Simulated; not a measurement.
# GaGeSe3: the cost of one run

Program: an electronic-structure code. Level of theory: DFT PBE+D3(BJ), scalar-relativistic, plane waves, PAW. These are calculated values, not measurements.

1 further run of the same task is left out (set aside as unsound or not needed).

## 1. The starting structure

It takes space group P3m1 (No. 156, trigonal). Conventional cell: a = 3.717 Å, b = 3.717 Å, c = 9.055 Å, α = 90.00°, β = 90.00°, γ = 120.00°. Around Ga (site symmetry 3m) lie 6 Se at 2.49 to 2.77 Å. Around Ge (site symmetry 3m) lie 6 Se at 2.57 to 2.75 Å. Around Se (site symmetry 3m) lie 3 Ge at 2.57 Å. Around Se (site symmetry 3m) lie 3 Ge at 2.75 Å and 3 Ga at 2.77 Å. Around Se (site symmetry 3m) lie 3 Ga at 2.49 Å.

As a file:

```
CELL_PARAMETERS angstrom
3.71708 0.00000 0.00000
-1.85854 3.21909 0.00000
0.00000 0.00000 9.05480
ATOMIC_POSITIONS crystal
Ga 0.33333 0.66667 0.56112
Ge 0.00000 0.00000 0.94308
Se 0.33333 0.66667 0.09844
Se 0.66667 0.33333 0.75404
Se 0.00000 0.00000 0.42102
```

It is the end of an earlier relaxation with the same method, from a generated guess; it is a trial structure. At a tolerance of 0.05 Å it has space group P3m1 (No. 156); it has 21.67 Å³/atom, an uncorrected energy of -0.36 eV/atom over the elements.

## 2. Electronic structure at the relaxed geometry

input.yaml reads:

```yaml
crystal:
  lattice:
    - [3.7170838007, 0.0, 0.0]
    - [-1.8585419003, 3.2190889994, 0.0]
    - [0.0, 0.0, 9.0548028]
  atoms:
    - { symbol: Ga, position: [0.3333333333, 0.6666666667, 0.561119] }
    - { symbol: Ge, position: [0.0, 0.0, 0.943082] }
    - { symbol: Se, position: [0.3333333333, 0.6666666667, 0.098437] }
    - { symbol: Se, position: [0.6666666667, 0.3333333333, 0.754037] }
    - { symbol: Se, position: [0.0, 0.0, 0.421022] }
basis:
  ecutwfc: 420
kpoints:
  mp_grid: { grid: [12, 12, 4] }
  band_path:
    path:
      - [[0.0, 0.0, 0.0], [0.5, 0.0, 0.0], [0.33333333, 0.33333333, 0.0], [0.0, 0.0, 0.0], [0.0, 0.0, 0.5], [0.5, 0.0, 0.5], [0.33333333, 0.33333333, 0.5], [0.0, 0.0, 0.5]]
      - [[0.5, 0.0, 0.5], [0.5, 0.0, 0.0]]
      - [[0.33333333, 0.33333333, 0.5], [0.33333333, 0.33333333, 0.0]]
    npoints: 14
hamiltonian:
  xc: pbe
  dispersion: d3bj
scf:
  occupations: { method: gaussian, width: 0.1 }
  n_extra_bands: 12
output:
  forces: true
  stress: true
  eigenvalues: true
  populations: true
  dos: { projected: true, de: 0.02, nscf_kmesh: { grid: [15, 15, 5] } }
  bader: true
  write_density: true
  write_potential: true
  elf: true
  volumetric_format: npy
```

Run with:

```console
> dft run input.yaml --threads 1 --pin off --max-ram 3072MiB --backend cpu --events-out ev --progress --plain --runs-dir out
```

What time and memory should one allow on 1 thread of AMD EPYC 7R43 (Zen 3), shared host?

About 3.2 min, with a peak of 0.75 GiB.
